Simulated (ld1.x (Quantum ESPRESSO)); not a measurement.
**Pseudopotential generation for copper: PAW, PBEsol**

Do these settings give a usable potential? It is generated, then checked for transferability, scattering, ghosts and hardness.

The numbers are computed with ld1.x (Quantum ESPRESSO) 7.5 (PBEsol, scalar-relativistic, spin-unpolarised reference atom).

## (1) The atom and the settings

The settings as typed:

* element: copper (Cu, Z = 29)
* type: PAW
* frozen core: [Ne]
* valence charge: 19
* reference configuration: 3s2 3p6 3d10 4s0.5 4p0.5
* partial waves: 3s (bound): rcut 1.05, rcutus 1.25 bohr; 4s (bound): rcut 1.05, rcutus 1.25 bohr; 3p (bound): rcut 0.90, rcutus 0.96 bohr; 4p (bound): rcut 0.90, rcutus 0.96 bohr; 3d (bound): rcut 1.20, rcutus 1.30 bohr; 3d channel at 0.05 Ry: rcut 1.20, rcutus 1.30 bohr
* local potential: all-electron potential smoothed inside 1.40 bohr (lloc = -2)
* core correction: Bessel-smoothed model core inside 0.65 bohr
* augmentation charge: GAUSS, radius 1.05 bohr

## (2) Generation

Contents of Cu.in:

```
 &input
   title='Cu', zed=29., rel=1, dft='PBESOL', iswitch=3,
   config='[Ar] 3d10 4s0.5 4p0.5',
   nld=3, rlderiv=1.55, eminld=-10.0, emaxld=5.0, deld=0.04
 /
 &inputp
   pseudotype=3, lpaw=.true., tm=.true., lloc=-2, rcloc=1.40,
   nlcc=.true., new_core_ps=.true., rcore=0.65,
   which_augfun='GAUSS', rmatch_augfun=1.05,
   file_pseudopw='Cu.UPF', file_wfcaegen='ae.wfc', file_wfcncgen='nc.wfc', file_beta='beta', file_chi='chi', file_wfcusgen='us.wfc'
 /
6
3S  1  0   2.00   0.00  1.05  1.25  0.0
4S  2  0   0.50   0.00  1.05  1.25  0.0
3P  2  1   6.00   0.00  0.90  0.96  0.0
4P  3  1   0.50   0.00  0.90  0.96  0.0
3D  3  2  10.00   0.00  1.20  1.30  0.0
3D  3  2   0.00   0.05  1.20  1.30  0.0
 &test
   configts(1)='3s2 3p6 3d10 4s0.5 4p0.5'
 /
```

On the command line:

```bash
$ ld1.x < Cu.in > Cu.out
```

Output in Cu.out (without the banner and most projector matrices):

```text
     Program LD1 v.7.5
     --------------------------- All-electron run ----------------------------

     Cu
     scalar relativistic calculation

     atomic number is 29.00
     dft =PBESOL   lsd =0 sic =0 latt =0  beta=0.20 tr2=1.0E-14
     Exchange-correlation= PBESOL
                           (   1   4  10   8   0   0   0)
     mesh =1199 r(mesh) = 100.25372 a.u. xmin = -7.00 dx = 0.01250
     1 Ry =  13.60569312 eV, c = 137.03599908

     n l     nl                  e(Ry)          e(Ha)          e(eV)
     1 0     1S 1( 2.00)      -650.0306      -325.0153     -8844.1167
     2 0     2S 1( 2.00)       -78.0929       -39.0464     -1062.5080
     2 1     2P 1( 6.00)       -67.4343       -33.7172      -917.4908
     3 0     3S 1( 2.00)        -8.4926        -4.2463      -115.5474
     3 1     3P 1( 6.00)        -5.3765        -2.6883       -73.1514
     3 2     3D 1(10.00)        -0.4556        -0.2278        -6.1983
     4 0     4S 1( 0.50)        -0.3976        -0.1988        -5.4101
     4 1     4P 1( 0.50)        -0.0904        -0.0452        -1.2303

     final scf error:  8.2E-15 reached in  26 iterations

     Etot =   -3306.832871 Ry,   -1653.416436 Ha,  -44991.753252 eV

     Ekin =    3355.666843 Ry,    1677.833421 Ha,   45656.173284 eV
     Encl =   -7963.278983 Ry,   -3981.639492 Ha, -108345.930101 eV
     Eh   =    1433.019771 Ry,     716.509885 Ha,   19497.227238 eV
     Exc  =    -132.240501 Ry,     -66.120250 Ha,   -1799.223673 eV

     normalization and overlap integrals

     s(1S/1S) =  1.000000  <r> =   0.0522  <r2> =    0.0037  r(max) =   0.0341
     s(2S/2S) =  1.000000  <r> =   0.2354  <r2> =    0.0654  r(max) =   0.1960
     s(2P/2P) =  1.000000  <r> =   0.2065  <r2> =    0.0523  r(max) =   0.1585
     s(3S/3S) =  1.000000  <r> =   0.7128  <r2> =    0.5878  r(max) =   0.6112
     s(3P/3P) =  1.000000  <r> =   0.7502  <r2> =    0.6667  r(max) =   0.6189
     s(3D/3D) =  1.000000  <r> =   1.0374  <r2> =    1.5281  r(max) =   0.6036
     s(4S/4S) =  1.000000  <r> =   2.8573  <r2> =    9.6342  r(max) =   2.2428
     s(4P/4P) =  1.000000  <r> =   4.8362  <r2> =   28.9475  r(max) =   3.4305

     ------------------------ End of All-electron run ------------------------

     --------------------- Generating PAW atomic setup --------------------

      Generating local potential from pseudized AE potential:
      Matching radius rcloc =   1.4000
      Enforcing V''(0)=0 (lloc=-2)

      Local pseudo, rcloc= 1.395 Estimated cut-off energy=    16.54 Ry

      Computing core charge for nlcc:

       r > 0.65 : true rho core
      Core charge pseudized with two Bessel functions
      Integrated core pseudo-charge :   0.76
      Wfc-us  3S rcutus= 1.262  Estimated cut-off energy=    34.44 Ry
      Wfc-us  4S rcutus= 1.262  Estimated cut-off energy=    70.81 Ry
      Wfc-us  3P rcutus= 0.959  Estimated cut-off energy=    88.01 Ry
      Wfc-us  4P rcutus= 0.959  Estimated cut-off energy=   125.91 Ry
      Wfc-us  3D rcutus= 1.294  Estimated cut-off energy=    68.97 Ry
      Wfc-us  3D rcutus= 1.294  Estimated cut-off energy=    73.00 Ry

     Required augmentation: GAUSS   radius:    1.050000
     Message from routine us2paw:
     GAUSS augmentation functions are ususally harder than BESSEL; use BESSEL instead unless you have discontinuity in local potential

     Estimated PAW energy = -483.721722 Ryd

     The PAW screened D coefficients
    -5.85556    -0.83687     0.00000     0.00000     0.00000     0.00000
    -0.83687    -0.78828     0.00000     0.00000     0.00000     0.00000
     0.00000     0.00000    -9.30359    -1.06303     0.00000     0.00000
     0.00000     0.00000    -1.06303    -0.13127     0.00000     0.00000
     0.00000     0.00000     0.00000     0.00000    -2.95378    -1.69342
     0.00000     0.00000     0.00000     0.00000    -1.69342    -0.96710

     The PAW descreened D coefficients (US)
    -5.29741    -1.86213     0.00000     0.00000     0.00000     0.00000
    -1.86213    -1.35455     0.00000     0.00000     0.00000     0.00000
     0.00000     0.00000    -8.94052    -1.02437     0.00000     0.00000
     0.00000     0.00000    -1.02437    -0.12732     0.00000     0.00000
     0.00000     0.00000     0.00000     0.00000     0.19497     0.22519
     0.00000     0.00000     0.00000     0.00000     0.22519     0.20136

     ------------------- End of pseudopotential generation -------------------

     [... the all-electron block is printed once more ...]


     Computing logarithmic derivative in   1.55111
     Computing logarithmic derivative in   1.55111
     Computing the partial wave expansion
     R is outside the sphere for l=    0 j= 0.00
     R is outside the sphere for l=    0 j= 0.00
     R is outside the sphere for l=    1 j= 0.00
     R is outside the sphere for l=    1 j= 0.00
     R is outside the sphere for l=    2 j= 0.00
     R is outside the sphere for l=    2 j= 0.00

     ---------------------- Testing the pseudopotential ----------------------

     Cu
     scalar relativistic calculation

     atomic number is 29.00   valence charge is 19.00
     dft = SLA  PW   PSX  PSC   lsd =0 sic =0 latt =0  beta=0.20 tr2=1.0E-14
     mesh =1199 r(mesh) = 100.25372 xmin = -7.00 dx = 0.01250

     n l     nl             e AE (Ry)        e PS (Ry)    De AE-PS (Ry)
     1 0     3S   1( 2.00)       -8.49258       -8.49260        0.00002
     2 1     3P   1( 6.00)       -5.37653       -5.37655        0.00002
     3 2     3D   1(10.00)       -0.45557       -0.45560        0.00003
     2 0     4S   1( 0.50)       -0.39764       -0.39765        0.00001
     3 1     4P   1( 0.50)       -0.09043       -0.09043        0.00001

     eps = 5.3E-15  iter =  7

     Etot =   -3306.832871 Ry,   -1653.416436 Ha,  -44991.753252 eV
     Etotps =  -483.721727 Ry,    -241.860863 Ha,   -6581.369373 eV

     Ekin =     438.359156 Ry,     219.179578 Ha,    5964.180159 eV
     Encl =   -1141.484481 Ry,    -570.742240 Ha,  -15530.687549 eV
     Ehrt =     351.644096 Ry,     175.822048 Ha,    4784.361660 eV
     Ecxc =    -132.240499 Ry,     -66.120249 Ha,   -1799.223642 eV
     (Ecc =      -1.470945 Ry,      -0.735473 Ha,     -20.013233 eV)

     ---------------------- End of pseudopotential test ----------------------
```

It took 4.8 s on 1 thread of AMD EPYC 7R43, shared host. (Generation and the later configuration tests together.)

All-electron and pseudo partial waves u(r) = r·R(r), from the program's wave files:

| r (bohr) | 4s AE | 4s PS |
| --- | --- | --- |
| 0.065 | 0.0075 | 0.1539 |
| 0.130 | -0.1428 | 0.2966 |
| 0.195 | -0.1383 | 0.4180 |
| 0.260 | -0.0388 | 0.5102 |
| 0.325 | 0.0806 | 0.5680 |
| 0.390 | 0.1782 | 0.5897 |
| 0.455 | 0.2386 | 0.5764 |
| 0.520 | 0.2613 | 0.5324 |
| 0.585 | 0.2521 | 0.4638 |
| 0.650 | 0.2190 | 0.3780 |
| 0.715 | 0.1694 | 0.2826 |
| 0.780 | 0.1096 | 0.1846 |
| 0.845 | 0.0444 | 0.0895 |
| 0.910 | -0.0226 | 0.0011 |
| 0.975 | -0.0890 | -0.0788 |
| 1.040 | -0.1530 | -0.1498 |
| 1.105 | -0.2135 | -0.2130 |
| 1.170 | -0.2698 | -0.2699 |
| 1.235 | -0.3216 | -0.3216 |
| 1.300 | -0.3687 | -0.3687 |
| 1.365 | -0.4111 | -0.4111 |
| 1.430 | -0.4491 | -0.4491 |
| 1.495 | -0.4825 | -0.4825 |
| 1.560 | -0.5120 | -0.5120 |
| 1.625 | -0.5374 | -0.5374 |
| 1.690 | -0.5592 | -0.5592 |

## (3) Transferability test

Contents of Cu.test.in:

```
 &input
   title='Cu', zed=29., rel=1, dft='PBESOL', iswitch=2,
   config='[Ar] 3d10 4s0.5 4p0.5'
 /
 &test
   file_pseudo='Cu.UPF', nconf=8,
   configts(1)='3s2 3p6 3d10 4s0.5 4p0.5',
   configts(2)='3s2 3p6 3d10 4s1 4p0',
   configts(3)='3s2 3p6 3d10 4s0 4p0',
   configts(4)='3s2 3p6 3d9 4s0 4p0',
   configts(5)='3s2 3p6 3d10 4s0 4p1',
   configts(6)='3s2 3p6 3d9 4s1 4p1',
   configts(7)='3s2 3p6 3d8 4s0 4p0',
   configts(8)='3s2 3p5 3d10 4s1 4p0'
 /
```

On the command line:

```bash
$ ld1.x < Cu.test.in > Cu.test.out
```

Cu.test.out, the pseudopotential blocks, each with the warnings that came before it:

```text
     ---------------------- Testing the pseudopotential ----------------------

     Cu
     scalar relativistic calculation

     atomic number is 29.00   valence charge is 19.00
     dft =SLA  PW   PSX  PSC   lsd =0 sic =0 latt =0  beta=0.20 tr2=1.0E-14
     mesh =1199 r(mesh) = 100.25372 xmin = -7.00 dx = 0.01250

     n l     nl             e AE (Ry)        e PS (Ry)    De AE-PS (Ry)
     1 0     3S   1( 2.00)       -8.49258       -8.49260        0.00002
     2 1     3P   1( 6.00)       -5.37653       -5.37655        0.00002
     3 2     3D   1(10.00)       -0.45557       -0.45560        0.00003
     2 0     4S   1( 0.50)       -0.39764       -0.39765        0.00001
     3 1     4P   1( 0.50)       -0.09043       -0.09043        0.00001

     eps = 3.8E-15  iter =  6

     Etot =   -3306.832871 Ry,   -1653.416436 Ha,  -44991.753252 eV
     Etotps =  -483.721728 Ry,    -241.860864 Ha,   -6581.369387 eV

     Ekin =     438.359155 Ry,     219.179577 Ha,    5964.180135 eV
     Encl =   -1141.484480 Ry,    -570.742240 Ha,  -15530.687544 eV
     Ehrt =     351.644096 Ry,     175.822048 Ha,    4784.361664 eV
     Ecxc =    -132.240499 Ry,     -66.120249 Ha,   -1799.223642 eV
     (Ecc =      -1.470945 Ry,      -0.735473 Ha,     -20.013233 eV)

     ---------------------- End of pseudopotential test ----------------------

     ---------------------- Testing the pseudopotential ----------------------

     Cu
     [...]
     n l     nl             e AE (Ry)        e PS (Ry)    De AE-PS (Ry)
     1 0     3S   1( 2.00)       -8.40851       -8.40854        0.00003
     2 1     3P   1( 6.00)       -5.29178       -5.29179        0.00001
     3 2     3D   1(10.00)       -0.37181       -0.37185        0.00004
     2 0     4S   1( 1.00)       -0.33866       -0.33868        0.00002
     3 1     4P   1( 0.00)       -0.04672       -0.04676        0.00003

     eps = 9.8E-15  iter = 11

     Etot =   -3306.982469 Ry,   -1653.491235 Ha,  -44993.788637 eV
     Etotps =  -483.871341 Ry,    -241.935670 Ha,   -6583.404973 eV
     dEtot_ae =      -0.149598 Ry
     dEtot_ps =      -0.149613 Ry,   Delta E=       0.000015 Ry

     [...]
     ---------------------- End of pseudopotential test ----------------------

     Warning: n=1, l=0 expected 0 nodes, found 1
     ---------------------- Testing the pseudopotential ----------------------

     Cu
     [...]
     n l     nl             e AE (Ry)        e PS (Ry)    De AE-PS (Ry)
     1 0     3S   1( 2.00)       -9.03905       -9.03908        0.00003
     2 1     3P   1( 6.00)       -5.92482       -5.92487        0.00005
     3 2     3D   1(10.00)       -1.00265       -1.00267        0.00002
     2 0     4S   1( 0.00)       -0.86543       -0.86544        0.00001
     3 1     4P   1( 0.00)       -0.46986       -0.46986        0.00000

     eps = 4.9E-15  iter = 10

     Etot =   -3306.386894 Ry,   -1653.193447 Ha,  -44985.685432 eV
     Etotps =  -483.275700 Ry,    -241.637850 Ha,   -6575.300870 eV
     dEtot_ae =       0.445977 Ry
     dEtot_ps =       0.446028 Ry,   Delta E=      -0.000051 Ry

     [...]
     ---------------------- End of pseudopotential test ----------------------

     ---------------------- Testing the pseudopotential ----------------------

     Cu
     [...]
     n l     nl             e AE (Ry)        e PS (Ry)    De AE-PS (Ry)
     1 0     3S   1( 2.00)      -10.28562      -10.28546       -0.00016
     2 1     3P   1( 6.00)       -7.16131       -7.16116       -0.00015
     3 2     3D   1( 9.00)       -2.17590       -2.17581       -0.00010
     2 0     4S   1( 0.00)       -1.62772       -1.62776        0.00004
     3 1     4P   1( 0.00)       -1.11166       -1.11166        0.00000

     eps = 6.2E-15  iter =  9

     Etot =   -3304.820424 Ry,   -1652.410212 Ha,  -44964.372515 eV
     Etotps =  -481.709160 Ry,    -240.854580 Ha,   -6553.987000 eV
     dEtot_ae =       2.012447 Ry
     dEtot_ps =       2.012568 Ry,   Delta E=      -0.000121 Ry

     [...]
     ---------------------- End of pseudopotential test ----------------------

     ---------------------- Testing the pseudopotential ----------------------

     Cu
     [...]
     n l     nl             e AE (Ry)        e PS (Ry)    De AE-PS (Ry)
     1 0     3S   1( 2.00)       -8.56539       -8.56541        0.00002
     2 1     3P   1( 6.00)       -5.44994       -5.44998        0.00004
     3 2     3D   1(10.00)       -0.52760       -0.52763        0.00002
     2 0     4S   1( 0.00)       -0.44536       -0.44537        0.00001
     3 1     4P   1( 1.00)       -0.12525       -0.12526        0.00000

     eps = 4.7E-15  iter = 14

     Etot =   -3306.675972 Ry,   -1653.337986 Ha,  -44989.618536 eV
     Etotps =  -483.564812 Ry,    -241.782406 Ha,   -6579.234431 eV
     dEtot_ae =       0.156899 Ry
     dEtot_ps =       0.156916 Ry,   Delta E=      -0.000018 Ry

     [...]
     ---------------------- End of pseudopotential test ----------------------

     ---------------------- Testing the pseudopotential ----------------------

     Cu
     [...]
     n l     nl             e AE (Ry)        e PS (Ry)    De AE-PS (Ry)
     1 0     3S   1( 2.00)       -8.95251       -8.95229       -0.00023
     2 1     3P   1( 6.00)       -5.82674       -5.82650       -0.00024
     3 2     3D   1( 9.00)       -0.85280       -0.85270       -0.00010
     2 0     4S   1( 1.00)       -0.52567       -0.52566       -0.00001
     3 1     4P   1( 1.00)       -0.15459       -0.15459       -0.00001

     eps = 1.9E-15  iter = 12

     Etot =   -3306.478047 Ry,   -1653.239023 Ha,  -44986.925620 eV
     Etotps =  -483.366936 Ry,    -241.683468 Ha,   -6576.542200 eV
     dEtot_ae =       0.354824 Ry
     dEtot_ps =       0.354792 Ry,   Delta E=       0.000033 Ry

     [...]
     ---------------------- End of pseudopotential test ----------------------

     Warning: n=2, l=1 expected 0 nodes, found 1
     ---------------------- Testing the pseudopotential ----------------------

     Cu
     [...]
     n l     nl             e AE (Ry)        e PS (Ry)    De AE-PS (Ry)
     1 0     3S   1( 2.00)      -11.78484      -11.78457       -0.00027
     2 1     3P   1( 6.00)       -8.64464       -8.64441       -0.00022
     3 2     3D   1( 8.00)       -3.59268       -3.59254       -0.00013
     2 0     4S   1( 0.00)       -2.51736       -2.51755        0.00020
     3 1     4P   1( 0.00)       -1.89446       -1.89443       -0.00003

     eps = 5.7E-15  iter = 11

     Etot =   -3301.954541 Ry,   -1650.977271 Ha,  -44925.380194 eV
     Etotps =  -478.843198 Ry,    -239.421599 Ha,   -6514.993611 eV
     dEtot_ae =       4.878330 Ry
     dEtot_ps =       4.878530 Ry,   Delta E=      -0.000200 Ry

     [...]
     ---------------------- End of pseudopotential test ----------------------

     ---------------------- Testing the pseudopotential ----------------------

     Cu
     [...]
     n l     nl             e AE (Ry)        e PS (Ry)    De AE-PS (Ry)
     1 0     3S   1( 2.00)       -9.56910       -9.56957        0.00047
     2 1     3P   1( 5.00)       -6.44271       -6.44317        0.00046
     3 2     3D   1(10.00)       -1.44803       -1.44782       -0.00021
     2 0     4S   1( 1.00)       -1.00562       -1.00569        0.00007
     3 1     4P   1( 0.00)       -0.56286       -0.56286       -0.00000

     eps = 8.2E-15  iter = 11

     Etot =   -3301.146702 Ry,   -1650.573351 Ha,  -44914.388977 eV
     Etotps =  -478.033079 Ry,    -239.016539 Ha,   -6503.971375 eV
     dEtot_ae =       5.686169 Ry
     dEtot_ps =       5.688649 Ry,   Delta E=      -0.002480 Ry

     [...]
     ---------------------- End of pseudopotential test ----------------------
```

The tests as a table, with energies relative to 3s2 3p6 3d10 4s0.5 4p0.5. A star marks tests that logged a warning.

| valence configuration | charge | ΔE all-electron (eV) | error AE − PS (meV) |
| --- | --- | --- | --- |
| 3s2 3p6 3d10 4s1 4p0 | 0 | -2.035 | +0.2 |
| 3s2 3p6 3d10 4s0 4p0 * | +1 | 6.068 | -0.7 |
| 3s2 3p6 3d9 4s0 4p0 | +2 | 27.381 | -1.6 |
| 3s2 3p6 3d10 4s0 4p1 | 0 | 2.135 | -0.2 |
| 3s2 3p6 3d9 4s1 4p1 | 0 | 4.828 | +0.4 |
| 3s2 3p6 3d8 4s0 4p0 * | +3 | 66.373 | -2.7 |
| 3s2 3p5 3d10 4s1 4p0 | +1 | 77.364 | -34 |

## (4) Logarithmic derivatives

Taken from the files of the generation run. The phase is arctan(r·u′/u) with u = r·R, unwrapped, with energies in Ry. A pole is an energy at which the radial function vanishes at the test radius. The pseudo phase is shifted by a multiple of π to meet the all-electron one at the reference energy. Levels narrower than the energy grid can be missing from the poles. The last column is the largest difference on the grid between −1 and +1 Ry.

```tsv
channel	radius (bohr)	reference (Ry)	poles AE	poles PS	window around the reference with phases within 0.05 rad (Ry)	largest difference near zero (rad)
s	1.55	-0.40	-8.23	-8.23	the whole range	0.000
p	1.55	-0.09	-4.97	-4.97	the whole range	0.000
d	1.55	-0.46	0.43	0.43	the whole range	0.001
```

Phases (rad) along the scan:

| E (Ry) | d AE | d PS | s AE | s PS |
| --- | --- | --- | --- | --- |
| -10.00 | 1.371 | 1.371 | 1.276 | 1.276 |
| -9.52 | 1.366 | 1.366 | 1.219 | 1.219 |
| -9.04 | 1.361 | 1.361 | 1.021 | 1.020 |
| -8.56 | 1.355 | 1.355 | -1.164 | -1.164 |
| -8.08 | 1.349 | 1.349 | -1.628 | -1.628 |
| -7.60 | 1.342 | 1.342 | -1.711 | -1.711 |
| -7.12 | 1.334 | 1.334 | -1.749 | -1.749 |
| -6.64 | 1.326 | 1.326 | -1.774 | -1.774 |
| -6.16 | 1.316 | 1.316 | -1.795 | -1.795 |
| -5.68 | 1.305 | 1.305 | -1.813 | -1.813 |
| -5.20 | 1.293 | 1.293 | -1.831 | -1.831 |
| -4.72 | 1.278 | 1.278 | -1.849 | -1.849 |
| -4.24 | 1.260 | 1.260 | -1.868 | -1.868 |
| -3.76 | 1.238 | 1.238 | -1.889 | -1.889 |
| -3.28 | 1.209 | 1.209 | -1.913 | -1.913 |
| -2.80 | 1.170 | 1.170 | -1.941 | -1.941 |
| -2.32 | 1.112 | 1.112 | -1.974 | -1.974 |
| -1.84 | 1.014 | 1.013 | -2.014 | -2.014 |
| -1.36 | 0.802 | 0.802 | -2.063 | -2.063 |
| -0.88 | 0.154 | 0.153 | -2.126 | -2.126 |
| -0.40 | -1.001 | -1.001 | -2.208 | -2.208 |
| 0.08 | -1.439 | -1.439 | -2.320 | -2.320 |
| 0.56 | -1.605 | -1.605 | -2.477 | -2.477 |
| 1.04 | -1.698 | -1.698 | -2.699 | -2.699 |
| 1.52 | -1.763 | -1.764 | -2.999 | -3.001 |
| 2.00 | -1.819 | -1.819 | -3.352 | -3.354 |
| 2.48 | -1.873 | -1.874 | -3.682 | -3.685 |
| 2.96 | -1.931 | -1.932 | -3.939 | -3.942 |
| 3.44 | -1.998 | -1.999 | -4.121 | -4.124 |
| 3.92 | -2.082 | -2.083 | -4.251 | -4.254 |
| 4.40 | -2.195 | -2.196 | -4.345 | -4.348 |
| 4.88 | -2.354 | -2.356 | -4.415 | -4.418 |

## (5) Plane-wave convergence, by spherical Bessel functions

This step uses the generator's waves and projectors in a separate script. Basis: spherical Bessel functions vanishing at 20 bohr, q² up to the cutoff; potential fixed at the reference.

All-electron valence levels (Ry): 3s -8.4926, 4s -0.3976, 3p -5.3765, 4p -0.0904, 3d -0.4556. The lowest levels of each channel (Ry) by cutoff; the last column sums, over occupied levels, occupation times the distance from the level at 400 Ry. A positive value at high cutoff is not a bound level.

| cutoff (Ry) | s #1 | s #2 | p #1 | p #2 | d #1 | f #1 | Σ f·Δε (mRy) |
| --- | --- | --- | --- | --- | --- | --- | --- |
| 8 | -7.4062 | -0.2596 | -1.2964 | -0.0249 | 0.0366 | 0.0885 | 31685.1 |
| 21 | -8.4304 | -0.3414 | -3.5734 | -0.0575 | 0.0358 | 0.0885 | 15909.4 |
| 45 | -8.4918 | -0.3874 | -5.1379 | -0.0835 | -0.4046 | 0.0885 | 1959.4 |
| 70 | -8.4926 | -0.3978 | -5.3589 | -0.0894 | -0.4551 | 0.0885 | 118.4 |
| 100 | -8.4927 | -0.3980 | -5.3757 | -0.0905 | -0.4559 | 0.0885 | 9.4 |
| 120 | -8.4927 | -0.3981 | -5.3759 | -0.0905 | -0.4560 | 0.0885 | 6.5 |
| 180 | -8.4927 | -0.3981 | -5.3767 | -0.0905 | -0.4561 | 0.0885 | 0.9 |
| 230 | -8.4927 | -0.3981 | -5.3768 | -0.0905 | -0.4561 | 0.0885 | 0.3 |
| 400 | -8.4927 | -0.3981 | -5.3768 | -0.0905 | -0.4561 | 0.0885 | 0.0 |

The sum stays within 10 mRy from 100 Ry and within 1 mRy from 180 Ry. The sum leaves out empty levels, which can need more. Ghost test: no level below the all-electron spectrum of its channel (s, p, d, f tested).

## (6) Summary of results

| quantity | value |
| --- | --- |
| cutoffs for 10 and 1 mRy, occupied levels | 100 Ry and 180 Ry |
| bound ghosts | none found |
| largest test error (AE − PS) | -34 meV, for 3s2 3p5 3d10 4s1 4p0 |
| largest phase difference near zero energy, channels read | 0.001 rad |
| lowest eigenvalue of the overlap (Bessel basis) | 0.095 (s) |

**Reading.** By total energies transferability is fair: the largest error is 34 meV on 77.4 eV, for 3s2 3p5 3d10 4s1 4p0. That test lies far up in energy; among those under 40 eV, nearer to bonding, the largest error is 1.6 meV. By its cutoff, 100 Ry for the looser tolerance, it is hard. The slowest occupied level is 3p: taken alone it needs 120 Ry to come within 1 mRy, against 80 Ry for 4p. No bound ghost shows below the valence levels. Near zero energy the phases of the channels with partial waves agree within 0.001 rad.
